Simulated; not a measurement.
**LaAs: a single-point run**

Aim: a sound single-point run of LaAs. The structure is shown as the input types it. The cell is built on a prototype (zincblende) and needn't be the phase found in nature.

Computed with an electronic-structure code (density functional or hybrid calculation with the settings of its input, plane waves (as first typed), unless a step's input says otherwise).

## Step 1: The structure to begin with

Symmetry: F-43m, No. 216, cubic system. The conventional cell has a = 6.800 Å, b = 6.800 Å, c = 6.800 Å, α = 90.00°, β = 90.00°, γ = 90.00°. Around La (site symmetry -43m) lie 4 As at 2.94 Å. Around As (site symmetry -43m) lie 4 La at 2.94 Å.

The cell carries a charge of -0.05 e.

Coordinates:

```
La As
1.0
     0.00000    3.40013    3.40013
     3.40013    0.00000    3.40013
     3.40013    3.40013    0.00000
La As
1 1
Direct
  0.00000 0.00000 0.00000
  0.25000 0.25000 0.25000
```

## Step 2: The calculation

File input.yaml:

```yaml
crystal:
  lattice:
    - [0.0, 3.4001315603, 3.4001315603]
    - [3.4001315603, 0.0, 3.4001315603]
    - [3.4001315603, 3.4001315603, 0.0]
  atoms:
    - { symbol: La, position: [0.0, 0.0, 0.0] }
    - { symbol: As, position: [0.25, 0.25, 0.25] }
kpoints:
  mp_grid: { grid: [4, 4, 4] }
hamiltonian:
  xc: pbe
scf:
  occupations: { method: fixed }
  n_extra_bands: 4
  max_iter: 80
output:
  forces: true
  stress: true
  eigenvalues: true
total_charge: -0.05
```

Run with:

```bash
$ dft run input.yaml --threads 4 --pin off --max-ram 3686MiB --backend cpu --events-out ev --progress --plain --runs-dir out
```

What happens when this is run?

Nothing was computed: the input was turned down at the start. Its message: «inconsistent input (total_charge, scf.occupations.method): -0.05 gives a fractional electron count (26.050) which fixed/explicit occupations and the σ = 0 step fill (a smearing width below the step floor) cannot realise ...»

The typed charge leaves an electron count that fixed occupations can't fill in whole bands.

Remedy: remove the charge, or use smearing if the charged cell is meant.

Cost: the run behind this (2 atoms in its input) lasted 0.04 s of wall time on 4 threads of Arm Neoverse V1. The host was shared, and the program was a development build.
